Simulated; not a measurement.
# K: candidate structures

Which of 2 starting structures gives the lowest energy for K? Each is relaxed alike.

Method: DFT PBE, scalar-relativistic, plane waves, PAW.

### Step 1. The starting structure

The structure is orthorhombic, space group Cmce (No. 64). The conventional cell has a = 5.343 Å, b = 16.949 Å, c = 7.070 Å, α = 90.00°, β = 90.00°, γ = 90.00°. K (site symmetry m) is surrounded by 3 K at 3.50 to 3.56 Å.

As a file:

```
CELL_PARAMETERS angstrom
2.67147 -8.47446 0.00000
2.67147 8.47446 0.00000
0.00000 0.00000 7.07012
ATOMIC_POSITIONS crystal
K 0.09800 0.90200 0.91000
K 0.59800 0.40200 0.59000
K 0.90200 0.09800 0.09000
K 0.40200 0.59800 0.41000
```

This is candidate A: black phosphorus type (Cmce, No. 64).

### Step 2. Quick check of gap, pressure and forces (candidate A)

Contents of input.yaml:

```yaml
crystal:
  lattice:
    - [2.671473541, -8.4744628945, 0.0]
    - [2.671473541, 8.4744628945, 0.0]
    - [0.0, 0.0, 7.0701233291]
  atoms:
    - { symbol: K, position: [0.098, 0.902, 0.91] }
    - { symbol: K, position: [0.598, 0.402, 0.59] }
    - { symbol: K, position: [0.902, 0.098, 0.09] }
    - { symbol: K, position: [0.402, 0.598, 0.41] }
basis:
  ecutwfc: 420
kpoints:
  mp_grid: { grid: [4, 4, 4] }
hamiltonian:
  xc: pbe
scf:
  occupations: { method: gaussian, width: 0.1 }
  lower_state_search: "off"
output:
  forces: true
  stress: true
  eigenvalues: true
```

Output, shortened:

```text
Warning: RAYON_NUM_THREADS=1 ignored (pool sized by the plan → 1); use --threads N
[...]
Pseudopotentials: kind: paw
Pseudopotential: K, paw, valence charge 9, recommended cutoff 420 eV (normal), K.paw
Functional definition: PBE
[...]
Crystal: 4 atoms, lattice volume = 320.125 Å³
Basis set: ecut = 420 eV, 6235 PW (Γ), exchange–correlation on 120×120×96 points (8 copies of the dense FFT grid, shifted against one another)
Bands: 22, of which v1, the nominal top of the filled ones, is band 18 counted from 1 (17 counted from 0)
Symmetry: 8 space group operations
Space group: Cmce (ITA 64), of the structure as read, at distance tolerance 6.8e-5 Å
k-points: 21 of 64
[...]
SCF converged after 8 iterations
Free energy (F): -6149.705492 eV
[...]
E sigma→0 (E₀):  -6149.691862 eV
Entropy (-TS):   -0.027260 eV (-6.815 meV/atom)
Fermi energy:    1.542253 eV
[...]
--- Forces (eV/Å), atoms counted from 1 ---
  atom   1  K      0.00000000    -0.39351627     0.54443825
  atom   2  K      0.00000000    -0.39351627    -0.54443825
  atom   3  K     -0.00000000     0.39351627    -0.54443825
  atom   4  K     -0.00000000     0.39351627     0.54443825
[...]
--- Stress (GPa, compression-positive) ---
        1.154025      -0.000000       0.000000
       -0.000000       0.455674      -0.000000
        0.000000      -0.000000       0.705840
  P = ⅓ Tr σ = 0.7718 GPa (7.718 kbar)
--- Band table (eV; the first three rows and the last of 21) ---
[... band rows left out ...]
[...]
```

Run time: 4.2 s. Hardware: 1 thread of an x86-64 CPU, shared host; peak memory 0.53 GiB.

The probe gives pressure 0.8 GPa, largest force 0.67 eV/Å, gap on this mesh none (metal). Stress or forces are large, so a loose relaxation on a coarse mesh comes first.

[end of part 1 of 4]
